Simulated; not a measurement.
# CrCl3 (C2/m): equation of state, part 3 of 4

Aim: the bulk modulus of CrCl3 (C2/m) from energies at several volumes around the relaxed one, with shape and atoms relaxed at each.

DFT PBE+U (U_eff = 3.7 eV on Cr 3d), scalar-relativistic, plane waves, PAW. The runs add the D3(BJ) dispersion term to the functional named.

### Step 4. Scaling the volume by 0.960

The input, input.yaml:

```yaml
crystal:
  lattice:
    - [5.9274607288, 0.0, 0.012499212]
    - [0.0, 10.2810859907, 0.0]
    - [-1.922125527, 0.0, 5.7019259042]
  atoms:
    - { symbol: Cr, position: [0.5, -0.3331019563, 0.0], spin: 3.11 }
    - { symbol: Cr, position: [0.5, 0.3331019563, 0.0], spin: 3.11 }
    - { symbol: Cl, position: [0.2237575097, 0.0, 0.235688948] }
    - { symbol: Cl, position: [0.7762424903, 0.0, 0.764311052] }
    - { symbol: Cl, position: [0.7504512784, -0.1749922881, 0.2343727057] }
    - { symbol: Cl, position: [0.2495487216, 0.1749922881, 0.7656272943] }
    - { symbol: Cl, position: [0.2495487216, -0.1749922881, 0.7656272943] }
    - { symbol: Cl, position: [0.7504512784, 0.1749922881, 0.2343727057] }
    - { symbol: Cr, position: [1.0, 0.166898046, 0.0], spin: -3.11 }
    - { symbol: Cr, position: [1.0, 0.833101954, 0.0], spin: -3.11 }
    - { symbol: Cl, position: [0.7237575107, 0.5, 0.2356889552] }
    - { symbol: Cl, position: [1.2762424893, 0.5, 0.7643110448] }
    - { symbol: Cl, position: [1.2504512755, 0.3250077182, 0.2343727027] }
    - { symbol: Cl, position: [0.7495487245, 0.6749922818, 0.7656272973] }
    - { symbol: Cl, position: [0.7495487245, 0.3250077182, 0.7656272973] }
    - { symbol: Cl, position: [1.2504512755, 0.6749922818, 0.2343727027] }
basis:
  ecutwfc: 300
  ecutrho_ratio: 4
kpoints:
  mp_grid: { grid: [4, 2, 4] }
hamiltonian:
  xc: pbe
  hubbard:
    sites:
      - { species: Cr, l: d, u_eff: 3.7, starting_ns: start.occupation_matrices }
    ns_hold: { iters: 6 }
  dispersion: d3bj
scf:
  occupations: { method: gaussian, width: 0.05 }
  lower_state_search: "off"
output:
  forces: true
  stress: true
  eigenvalues: true
  populations: true
magnetization:
  spin_polarized: true
relax:
  f_tol: 0.01
  max_steps: 40
  cell: { stress_tol: 0.1, fix: [volume] }
```

The open shells start from the occupation matrices of the run at the neighbouring geometry (file start.occupation_matrices).

Command:

```sh
dft run input.yaml --threads 4 --pin off --max-ram 10240MiB --backend cpu --events-out ev --progress --plain --runs-dir out
```

Standard output:

```text
Warning: basis.ecutwfc = 300 eV is below the records' recommended 420 eV, and the density's cutoff is lower with it unless basis.ecutrho_ratio is high enough to keep the records' density cutoff: compare with a run at a higher cutoff
Warning: basis.ecutrho_ratio = 4 (ecutrho = 1200 eV) is below the records' recommended 1680 eV
Warning: RAYON_NUM_THREADS=4 ignored (pool sized by the plan → 4); use --threads N
Cr: projections on atomic orbitals take those of the free atom [Ne] 3s2 3p6 3d5 4s1, of charge +0.00 (hamiltonian.pseudopotentials.projection_atoms); the dataset's partial waves leave at most 7.0e-7 of an orbital's norm unspanned inside its sphere
Cl: projections on atomic orbitals take those of the free atom [Ne] 3s2 3p5, of charge +0.00 (hamiltonian.pseudopotentials.projection_atoms); the dataset's partial waves leave at most 2.1e-7 of an orbital's norm unspanned inside its sphere
hamiltonian.hubbard.sites[].starting_ns: atoms 0, 1, 8, 9 take their starting occupation matrices from start.occupation_matrices, whose run converged (SHA-256 )
Engine: dft, aarch64-unknown-linux-gnu
Pseudopotentials: kind: paw
Pseudopotential: Cr, paw, valence charge 14, recommended cutoff 420 eV (normal), Cr.paw
Pseudopotential: Cl, paw, valence charge 7, recommended cutoff 420 eV (normal), Cl.paw
Functional definition: PBE
  parameter kappa = 0.804
  parameter beta = 0.06672455060314922
  exchange = pbe_x(kappa = kappa, mu = beta*pi^2/3)
  correlation = pbe_c(beta = beta)
Crystal: 16 atoms, lattice volume = 347.727 Å³
Basis set: ecut = 300 eV, 4125 PW (Γ), exchange–correlation on 72×120×72 points (8 copies of the dense FFT grid, shifted against one another)
Bands: 93, of which v1, the nominal top of the filled ones, is band 70 counted from 1 (69 counted from 0)
Symmetry: 4 space group operations
Space group: P2/m (ITA 10), of the structure as read, at distance tolerance 7.0e-5 Å
Magnetic group: BNS 10.49 (UNI 56), of the structure as read, at distance tolerance 7.0e-5 Å
k-points: 20 of 32
Non-local potential: Cr, projectors of the file, l = 0: 3, l = 1: 2, l = 2: 3, l = 3: 1
Non-local potential: Cl, projectors of the file, l = 0: 2, l = 1: 2, l = 2: 2
PAW form: soft (Blöchl's): semilocal exchange-correlation on the pseudo side does not see the compensation charge
PAW one-centre angular grid: Cr, 590 points (default); XC on 64 Gauss nodes
PAW one-centre angular grid: Cl, 110 points (default); XC on 64 Gauss nodes
Initial density: superposition of atomic densities (chi_scale 0.1, normalization cell, long waves kept (reshape's long-wave potential 0.15 eV rms))
Starting moments: Σ|m| = 12.44 μB on 4 of 16 sites
Starting magnetic order: antiferromagnet; a translation exchanges its spin sublattices: spin-degenerate at every k-point
Initial wavefunctions: pseudopotential atomic-orbital guess
Functional: x = pbe(κ = 0.804, μ = 0.2195149727645171), c = pbe(β = 0.06672455060314922)
WARN: the translation (0.5, 0.5, 0) carries every atom to within crystal.symmetry.tolerance of an atom of its element with the starting moment reversed, but both spin channels are solved: site 12 translated lies 7.56e-9 (fractional; 6.80e-8 Å) from site 4 (counted from 0 in this solve's list of atoms, which can differ from the deck's where the deck declares a space group, asks for a supercell or sets defects), and one channel is solved only where every such distance is under 5.68e-14 (fractional). A two-channel solve makes about twice the Hamiltonian applications of a one-channel solve. Where the deck types every atom, coordinates typed digit for digit as the partner's plus the translation, between 0 and 1 (0.2553 and 0.7553), lie under that distance; relaxed ones, or ones converted from Cartesian, may not. crystal.symmetry.spin_inversion_symmetry: false solves both channels without this notice (see the input reference for what else it changes)
SCF iter   1: F=—  HF=-26481.867941 eV  |F-HF|=—  |Δ(HF+E_count)|=         —  Δρ=4.63e-2 (↑4.63e-2 ↓4.63e-2)  dr2=5.18e1  dr2_m=8.45e-1  M=0.000 μB ∫|m|=14.711 μB  β_m=1.00  ethr=3.10e-3  ⟨swp⟩=6.5  Hψ=14324  notcnv=0  defer=160
preconditioner: auto → Resta (q_TF=auto, 2.344 Å⁻¹)  ε∞=5.5  [insulator: Δε(μ)=0.845 eV  Ē_g=9.744 eV  σ=0.050 eV  W_gap=1.00  n_scr=82 (ndim 8)  ℏωp=20.7 eV  f_vac=0.036  D(μ)=0.00/eV (n_scr^D=0)  ε∞_Penn≈5.5]
spin=Collinear: Resta preconditioning applied to the charge; magnetization (m = ρ↑ − ρ↓) channel mixes plain (no charge-response kernel on spin).
SCF iter   2: F=—  HF=-26477.686656 eV  |F-HF|=—  |Δ(HF+E_count)|=    4.18e0  Δρ=1.94e-2 (↑1.94e-2 ↓1.94e-2)  dr2=4.28e0  dr2_m=2.26e-1  M=0.000 μB ∫|m|=14.042 μB  β_m=0.30  ethr=3.10e-3  ⟨swp⟩=3.0  Hψ=7400  notcnv=0  defer=760
SCF iter   3: F=—  HF=-26477.363144 eV  |F-HF|=—  |Δ(HF+E_count)|=   3.24e-1  Δρ=1.11e-2 (↑1.11e-2 ↓1.11e-2)  dr2=2.01e0  dr2_m=6.99e-2  M=0.000 μB ∫|m|=14.186 μB  β_m=1.00  ethr=3.06e-3  ⟨swp⟩=2.0  Hψ=4440  notcnv=0  defer=760
SCF iter   4: F=—  HF=-26477.188781 eV  |F-HF|=—  |Δ(HF+E_count)|=   1.74e-1  Δρ=3.59e-3 (↑3.59e-3 ↓3.59e-3)  dr2=1.43e-1  dr2_m=4.90e-3  M=0.000 μB ∫|m|=14.281 μB  β_m=1.00  ethr=1.43e-3  ⟨swp⟩=2.0  Hψ=5520  notcnv=0  defer=760
SCF iter   5: F=—  HF=-26477.260722 eV  |F-HF|=—  |Δ(HF+E_count)|=   7.19e-2  Δρ=3.66e-3 (↑3.66e-3 ↓3.66e-3)  dr2=1.71e-1  dr2_m=9.51e-3  M=0.000 μB ∫|m|=14.115 μB  β_m=0.30  ethr=1.02e-4  ⟨swp⟩=2.0  Hψ=5920  notcnv=0  defer=760
SCF iter   6: F=—  HF=-26477.286390 eV  |F-HF|=—  |Δ(HF+E_count)|=   2.57e-2  Δρ=1.18e-3 (↑1.18e-3 ↓1.18e-3)  dr2=9.92e-3  dr2_m=1.68e-3  M=0.000 μB ∫|m|=14.138 μB  β_m=1.00  ethr=1.02e-4  ⟨swp⟩=2.0  Hψ=4382  notcnv=0  defer=760
SCF iter   7: F=—  HF=-26477.321672 eV  |F-HF|=—  |Δ(HF+E_count)|=   3.53e-2  Δρ=1.31e-3 (↑1.31e-3 ↓1.31e-3)  dr2=2.48e-2  dr2_m=4.99e-4  M=0.000 μB ∫|m|=14.151 μB  β_m=1.00  ethr=7.08e-6  ⟨swp⟩=2.0  Hψ=6250  notcnv=0  defer=760
Mixer restart at iter 7: flushing history
SCF iter   8: F=—  HF=-26477.329933 eV  |F-HF|=—  |Δ(HF+E_count)|=         —  Δρ=3.24e-4 (↑3.24e-4 ↓3.24e-4)  dr2=1.05e-3  dr2_m=1.16e-4  M=0.000 μB ∫|m|=14.107 μB  β_m=0.30  ethr=7.08e-6  ⟨swp⟩=2.0  Hψ=6294  notcnv=0  defer=760
SCF iter   9: F=—  HF=-26477.335760 eV  |F-HF|=—  |Δ(HF+E_count)|=   5.83e-3  Δρ=3.03e-4 (↑3.03e-4 ↓3.03e-4)  dr2=9.88e-5  dr2_m=2.65e-4  M=0.000 μB ∫|m|=14.085 μB  β_m=0.30  ethr=7.52e-7  ⟨swp⟩=2.7  Hψ=5662  notcnv=0  defer=760
SCF iter  10: F=—  HF=-26477.338988 eV  |F-HF|=—  |Δ(HF+E_count)|=   3.23e-3  Δρ=2.98e-4 (↑2.98e-4 ↓2.98e-4)  dr2=6.13e-5  dr2_m=2.69e-4  M=0.000 μB ∫|m|=14.069 μB  β_m=0.30  ethr=7.06e-8  ⟨swp⟩=2.0  Hψ=5730  notcnv=0  defer=760
SCF iter  11: F=—  HF=-26477.340781 eV  |F-HF|=—  |Δ(HF+E_count)|=   1.79e-3  Δρ=2.59e-4 (↑2.59e-4 ↓2.59e-4)  dr2=4.48e-5  dr2_m=2.06e-4  M=0.000 μB ∫|m|=14.058 μB  β_m=0.30  ethr=4.38e-8  ⟨swp⟩=2.0  Hψ=5680  notcnv=0  defer=760
SCF iter  12: F=—  HF=-26477.341701 eV  |F-HF|=—  |Δ(HF+E_count)|=   9.20e-4  Δρ=2.72e-4 (↑2.72e-4 ↓2.72e-4)  dr2=5.47e-5  dr2_m=2.26e-4  M=0.000 μB ∫|m|=14.044 μB  β_m=0.30  ethr=3.20e-8  ⟨swp⟩=2.0  Hψ=5818  notcnv=0  defer=760
SCF iter  13: F=—  HF=-26477.342221 eV  |F-HF|=—  |Δ(HF+E_count)|=   5.20e-4  Δρ=2.25e-4 (↑2.25e-4 ↓2.25e-4)  dr2=2.86e-6  dr2_m=1.61e-4  M=0.000 μB ∫|m|=14.036 μB  β_m=0.30  ethr=3.20e-8  ⟨swp⟩=2.0  Hψ=5360  notcnv=0  defer=760
SCF iter  14: F=—  HF=-26477.342521 eV  |F-HF|=—  |Δ(HF+E_count)|=   3.01e-4  Δρ=2.01e-4 (↑2.01e-4 ↓2.01e-4)  dr2=4.28e-6  dr2_m=1.28e-4  M=0.000 μB ∫|m|=14.028 μB  β_m=0.30  ethr=2.05e-9  ⟨swp⟩=2.0  Hψ=5684  notcnv=0  defer=760
SCF iter  15: F=—  HF=-26477.342703 eV  |F-HF|=—  |Δ(HF+E_count)|=   1.81e-4  Δρ=1.65e-4 (↑1.65e-4 ↓1.65e-4)  dr2=1.17e-5  dr2_m=8.48e-5  M=0.000 μB ∫|m|=14.022 μB  β_m=0.30  ethr=2.05e-9  ⟨swp⟩=2.7  Hψ=5830  notcnv=0  defer=760
Mixer restart at iter 15: flushing history
spin-set hold released at iteration 15 (site moments' squared step at or under half its running peak, from the soft ceiling on): the magnetisation degrees of freedom join the quasi-Newton model from the next iteration; the mixer history was flushed
SCF iter  16: F=—  HF=-26477.342810 eV  |F-HF|=—  |Δ(HF+E_count)|=   1.07e-4  Δρ=1.54e-4 (↑1.54e-4 ↓1.54e-4)  dr2=1.16e-6  dr2_m=7.50e-5  M=0.000 μB ∫|m|=14.015 μB  β_m=0.65  ethr=2.05e-9  ⟨swp⟩=2.0  Hψ=5760  notcnv=0  defer=760
SCF iter  17: F=—  HF=-26477.342999 eV  |F-HF|=—  |Δ(HF+E_count)|=   1.89e-4  Δρ=7.81e-5 (↑7.81e-5 ↓7.81e-5)  dr2=4.21e-5  dr2_m=1.04e-5  M=0.000 μB ∫|m|=13.999 μB  β_m=0.67  ethr=8.31e-10  ⟨swp⟩=3.0  Hψ=7472  notcnv=0  defer=760
SCF iter  18: F=—  HF=-26477.343024 eV  |F-HF|=—  |Δ(HF+E_count)|=   2.47e-5  Δρ=3.24e-5 (↑3.24e-5 ↓3.24e-5)  dr2=3.41e-6  dr2_m=2.73e-6  M=0.000 μB ∫|m|=13.986 μB  β_m=0.84  ethr=8.31e-10  ⟨swp⟩=3.0  Hψ=6808  notcnv=0  defer=760
SCF iter  19: F=-26477.343027 eV  HF=-26477.343027 eV  |F-HF|=4.90e-9  |Δ(HF+E_count)|=   3.22e-6  Δρ=3.17e-6 (↑3.17e-6 ↓3.17e-6)  dr2=3.87e-8  dr2_m=2.35e-8  M=0.000 μB ∫|m|=13.983 μB  ethr=7.14e-11  ⟨swp⟩=13.9  Hψ=21697  notcnv=0
WARN: dispersion: an atom stands within reach of a switch of its C6 between two reference coordination numbers of its element: through that C6 alone, e_disp changes by 0.025 eV or more while the distances to its neighbours run over a stretch of 0.05 Å that contains this geometry (sites counted from 0 in the run's list of atoms or, in a supercell that it derives, in that cell's: here a list of 16) — site 0 (Cr): coordination number 6.040 (about 5.87 to 6.21 with every neighbour 0.05 Å farther or nearer), switch near 6.223 between the references 1.827 (weight 1.00) and 10.619 (weight 0.00), e_disp changing by some 0.04 eV; site 1 (Cr): coordination number 6.040 (about 5.87 to 6.21 with every neighbour 0.05 Å farther or nearer), switch near 6.223 between the references 1.827 (weight 1.00) and 10.619 (weight 0.00), e_disp changing by some 0.04 eV; site 8 (Cr): coordination number 6.040 (about 5.87 to 6.21 with every neighbour 0.05 Å farther or nearer), switch near 6.223 between the references 1.827 (weight 1.00) and 10.619 (weight 0.00), e_disp changing by some 0.04 eV; site 9 (Cr): coordination number 6.040 (about 5.87 to 6.21 with every neighbour 0.05 Å farther or nearer), switch near 6.223 between the references 1.827 (weight 1.00) and 10.619 (weight 0.00), e_disp changing by some 0.04 eV; some 0.14 eV in sum. This is how the published method behaves, and the energy and the forces stay consistent. Where you compare this geometry's total energy with another's, compare their components.e_disp too, and, where the geometries are yours to choose, keep both on one side of the switch, which a site's coordination number tells: a relaxation that ends in reach of it can search the other side under relax.adjacent_minimum: search, except where no move that the cell, the constraints and the symmetry allow carries the atom there
SCF 1 converged in 19 iterations: F = -26477.343027 eV  dr2 = 3.87e-8
relax step   1: F+E_penalty+E_count = -26477.34302721 eV  Δ(F+E_penalty+E_count) = +0.000e0 eV  max|allowed force component| = 1.484e-1 eV/Å  Δτ_max = 0.0000 Å  P = +1.769 GPa  Ω = 347.727 Å³  fix = [volume]  reactions: volume +1.769 GPa  (19 SCF iters, dr2 threshold 1.00e-7 eV, accepted)
[... 22 lines left out ...]
relax step   2: F+E_penalty+E_count = -26477.36040871 eV  Δ(F+E_penalty+E_count) = -1.738e-2 eV  max|allowed force component| = 2.379e-2 eV/Å  Δτ_max = 0.0175 Å  P = +0.999 GPa  Ω = 347.727 Å³  energy of the carried Pulay correction = -5.114e-15 eV  fix = [volume]  reactions: volume +0.999 GPa  (12 SCF iters, dr2 threshold 1.38e-6 eV, accepted)
[... 38 lines left out ...]
relax step   4: F+E_penalty+E_count = -26477.36199805 eV  Δ(F+E_penalty+E_count) = -1.405e-3 eV  max|allowed force component| = 3.081e-2 eV/Å  Δτ_max = 0.0105 Å  P = +0.949 GPa  Ω = 347.727 Å³  energy of the carried Pulay correction = -6.819e-15 eV  fix = [volume]  reactions: volume +0.949 GPa  (12 SCF iters, dr2 threshold 5.44e-8 eV, accepted)
[... 38 lines left out ...]
relax step   6: F+E_penalty+E_count = -26477.37523940 eV  Δ(F+E_penalty+E_count) = -1.305e-2 eV  max|allowed force component| = 1.307e-3 eV/Å  Δτ_max = 0.0000 Å  P = +0.935 GPa  Ω = 347.727 Å³  fix = [volume]  reactions: volume +0.935 GPa  stress off target by 1.39e-1 GPa on what of the cell is left free  SCF on the basis re-selected at this cell (its energy is not comparable with the rows above)  (13 SCF iters)
[... 39 lines left out ...]
relax step   8: F+E_penalty+E_count = -26477.37650490 eV  Δ(F+E_penalty+E_count) = -9.009e-4 eV  max|allowed force component| = 1.152e-3 eV/Å  Δτ_max = 0.0000 Å  P = +0.908 GPa  Ω = 347.727 Å³  fix = [volume]  reactions: volume +0.908 GPa  stress off target by 6.67e-2 GPa on what of the cell is left free  SCF on the basis re-selected at this cell (its energy is not comparable with the rows above)  (12 SCF iters)
[... 1 line left out ...]
SCF converged after 12 iterations
Magnetization: 0.0000 μB (70.0000 up, 70.0000 down)
Absolute magnetization: 14.0743 μB (∫|ρ↑−ρ↓|, with the PAW one-centre terms)
Spin contamination: 6.3185 ħ² per cell (⟨S²⟩ above its minimum at these occupations)
Per-site moments (μB) at R_I (Å): [(2.8168107520446477, 0.9729071186435575), (2.8168107520446464, 0.9729071186435577), (0.06207011776501509, 0.974348654350044), (0.062070117765015156, 0.9743486543500439), (-0.0018176665462008815, 0.9729071186435577), (-0.0018176665462010099, 0.9729071186435577), (-0.0018176665462010019, 0.9729071186435575), (-0.0018176665462006191, 0.9729071186435578), (-2.8168107426893227, 0.9729071213383513), (-2.816810742689323, 0.9729071213383522), (-0.06207011243984309, 0.9743486362589956), (-0.06207011243984317, 0.9743486362589954), (0.0018176655969495096, 0.9729071213383517), (0.0018176655969497043, 0.9729071213383522), (0.001817665596949664, 0.9729071213383513), (0.0018176655969496032, 0.9729071213383527)]
Free energy (F): -26477.376505 eV
Harris-Foulkes:  -26477.376505 eV  (|F-HF|=1.67e-10)
Internal energy: -26477.376505 eV  (E = F + TS)
E sigma→0 (E₀):  -26477.376505 eV
Fermi energy:    4.816758 eV
--- Per-component energies (eV) ---
  E_band       = -1571.386826
  E_kinetic    = 3293.776107
  E_local      = -13077.388651  (includes V_loc(G=0)·N_el)
  E_nonlocal   = 676.056755
  E_hartree    = 5332.620420
  E_xc         = -1837.573502
  E_vxc        = -2167.767166  (∫ρ·V_xc dr)
  E_hubbard    = 7.969144  (on-site DFT+U / exact-exchange correction)
  E_vhub       = -17.354889  (the Hubbard potential's part of the band-sum identity)
  E_paw        = -12705.513892  (= ΣΔE_a)
  E_vpaw       = -943.963055  (= ΣTr[D̂ρ^β])
  E_aug_tail   = 0.013100  (compensation charges beyond the density's cutoff)
  E_ewald      = -8163.180467
  E_disp       = -4.155517  (pairwise vdW)
  E_smearing   = -0.000000  (= −TS)
  E_closure    = 0.000000  (closes the sum)
  Σ components = -26477.376505   (vs F -26477.376505, Δ=0.00e0)
--- Specified on-site occupations, and those of the state reported ---
  electrons in the specified blocks: 17.9741 specified, 17.9963 found
  site 0 (l=d) ↓: largest change of an orbital's occupation 0.0017; electrons 0.6854 specified, 0.6908 found; spectral distance 0.0026
  site 1 (l=d) ↓: largest change of an orbital's occupation 0.0017; electrons 0.6854 specified, 0.6908 found; spectral distance 0.0026
  site 8 (l=d) ↑: largest change of an orbital's occupation 0.0017; electrons 0.6854 specified, 0.6908 found; spectral distance 0.0026
  site 9 (l=d) ↑: largest change of an orbital's occupation 0.0017; electrons 0.6854 specified, 0.6908 found; spectral distance 0.0026
  site 0 (l=d) ↑: largest change of an orbital's occupation 0.0002; electrons 3.8081 specified, 3.8083 found; spectral distance 0.0003
  site 1 (l=d) ↑: largest change of an orbital's occupation 0.0002; electrons 3.8081 specified, 3.8083 found; spectral distance 0.0003
  site 8 (l=d) ↓: largest change of an orbital's occupation 0.0002; electrons 3.8081 specified, 3.8083 found; spectral distance 0.0003
  site 9 (l=d) ↓: largest change of an orbital's occupation 0.0002; electrons 3.8081 specified, 3.8083 found; spectral distance 0.0003
--- Forces (eV/Å), atoms counted from 1 ---
  atom   1  Cr     0.00000000    -0.00115127     0.00000000
  atom   2  Cr     0.00000000     0.00115127     0.00000000
  atom   3  Cl    -0.00043673     0.00000000     0.00035673
  atom   4  Cl     0.00043673     0.00000000    -0.00035673
  atom   5  Cl     0.00013232    -0.00001917     0.00045159
  atom   6  Cl    -0.00013232     0.00001917    -0.00045159
  atom   7  Cl    -0.00013232    -0.00001917    -0.00045159
  atom   8  Cl     0.00013232     0.00001917     0.00045159
  atom   9  Cr     0.00000000    -0.00115160     0.00000000
  atom  10  Cr     0.00000000     0.00115160     0.00000000
  atom  11  Cl    -0.00043663     0.00000000     0.00035712
  atom  12  Cl     0.00043663     0.00000000    -0.00035712
  atom  13  Cl     0.00013243    -0.00001925     0.00045156
  atom  14  Cl    -0.00013243     0.00001925    -0.00045156
  atom  15  Cl    -0.00013243    -0.00001925    -0.00045156
  atom  16  Cl     0.00013243     0.00001925     0.00045156
  max |Σ_I F_I| component: 8.13e-20 eV/Å
--- Stress (GPa, compression-positive) ---
        0.931717       0.000000       0.000468
        0.000000       0.951046       0.000000
        0.000462       0.000000       0.841364
  P = ⅓ Tr σ = 0.9080 GPa (9.080 kbar)
--- Band table (eV; the first three rows and the last of 40) ---
[... 4 lines left out ...]
Occupation matrices written to <dir>
--- Relaxed structure (6 steps of the walk, 6 accepted, 2 SCFs on fresh bases) ---
  F+E_penalty+E_count = -26477.37650490 eV   max|allowed force component| = 1.152e-3 eV/Å   (the final SCF, on the basis selected at the relaxed cell)
  cell:  # Å, volume = 347.7266 Å³
    - [5.942381715422811, -1.9859746415935008e-33, 0.01120858069078191]
    - [-3.519455565964081e-33, 10.313269331188108, 3.5478923666249956e-32]
    - [-1.9281387619997683, 2.0334722370702842e-32, 5.670253583067953]
  atoms:
    - { symbol: Cr, position: [0.5, -0.33312523168652947, 0.0] }
    - { symbol: Cr, position: [0.5, 0.33312523168652947, 0.0] }
    - { symbol: Cl, position: [0.22607734056711914, -2.636399922795777e-20, 0.2385799512587388] }
    - { symbol: Cl, position: [0.773922659432881, -2.6363999227956575e-20, 0.7614200487412611] }
    - { symbol: Cl, position: [0.7505657209542224, -0.1742670636894089, 0.23701308803443444] }
    - { symbol: Cl, position: [0.24943427904577775, 0.1742670636894089, 0.7629869119655656] }
    - { symbol: Cl, position: [0.24943427904577775, -0.1742670636894089, 0.7629869119655656] }
    - { symbol: Cl, position: [0.7505657209542224, 0.1742670636894089, 0.23701308803443444] }
    - { symbol: Cr, position: [1.0, 0.16687477184135535, 0.0] }
    - { symbol: Cr, position: [1.0, 0.8331252281586448, 0.0] }
    - { symbol: Cl, position: [0.7260773442485304, 0.49999999999999994, 0.2385799411685673] }
    - { symbol: Cl, position: [1.2739226557514698, 0.49999999999999994, 0.7614200588314326] }
    - { symbol: Cl, position: [1.250565719942902, 0.3257329406586084, 0.23701308941006347] }
    - { symbol: Cl, position: [0.7494342800570981, 0.6742670593413914, 0.7629869105899366] }
    - { symbol: Cl, position: [0.7494342800570981, 0.3257329406586084, 0.7629869105899366] }
    - { symbol: Cl, position: [1.250565719942902, 0.6742670593413914, 0.23701308941006347] }
--- Löwdin populations: 16 sites ---
  site symbol       q [e]    m [muB]
     0     Cr     12.9580     3.1384
     1     Cr     12.9580     3.1384
     2     Cl      7.2826     0.0704
     3     Cl      7.2826     0.0704
     4     Cl      7.2830    -0.0009
     5     Cl      7.2830    -0.0009
     6     Cl      7.2830    -0.0009
     7     Cl      7.2830    -0.0009
     8     Cr     12.9580    -3.1384
     9     Cr     12.9580    -3.1384
    10     Cl      7.2826    -0.0704
    11     Cl      7.2826    -0.0704
    12     Cl      7.2830     0.0009
    13     Cl      7.2830     0.0009
    14     Cl      7.2830     0.0009
    15     Cl      7.2830     0.0009
  spilling = 0.005524 (of n_electrons = 140.000000)
```

Run time: 7.4 min. Hardware: 4 threads of Arm Neoverse N1, shared host; peak memory 1.2 GiB.

Step by step:

| step | energy from step 1 (meV/atom) | largest force component (eV/Å) | pressure (GPa) | volume (Å³/atom) |
| --- | --- | --- | --- | --- |
| 1 | 0.0 | 0.148 | 1.77 | 21.733 |
| 2 | -1.1 | 0.024 | 1.00 | 21.733 |
| 3 | -1.1 | 0.030 | 0.87 | 21.733 |
| 4 | -1.2 | 0.031 | 0.95 | 21.733 |
| 5 | -1.2 | 0.001 | 0.95 | 21.733 |
| 6 | -2.0 | 0.001 | 0.93 | 21.733 |
| 7 | -2.0 | 0.001 | 0.91 | 21.733 |
| 8 | -2.1 | 0.001 | 0.91 | 21.733 |

Step 1 is the start. Step 6 repeats a cell on a basis chosen anew, so the energy can jump there without a move. Step 8 repeats the geometry before it on a plane-wave basis chosen anew for the final cell, which shifts the energy by -0.1 meV/atom. The run keeps the 4 symmetry operations that it found, so it can't reach a distortion that breaks them.

This gives: volume 21.733 Å³/atom, pressure 0.91 GPa, mesh gap 2.31 eV, moments in the atoms' spheres Cr 2.82, -2.82; Cl 0.06, -0.06 μB.

(Continued in part 4 of 4.)
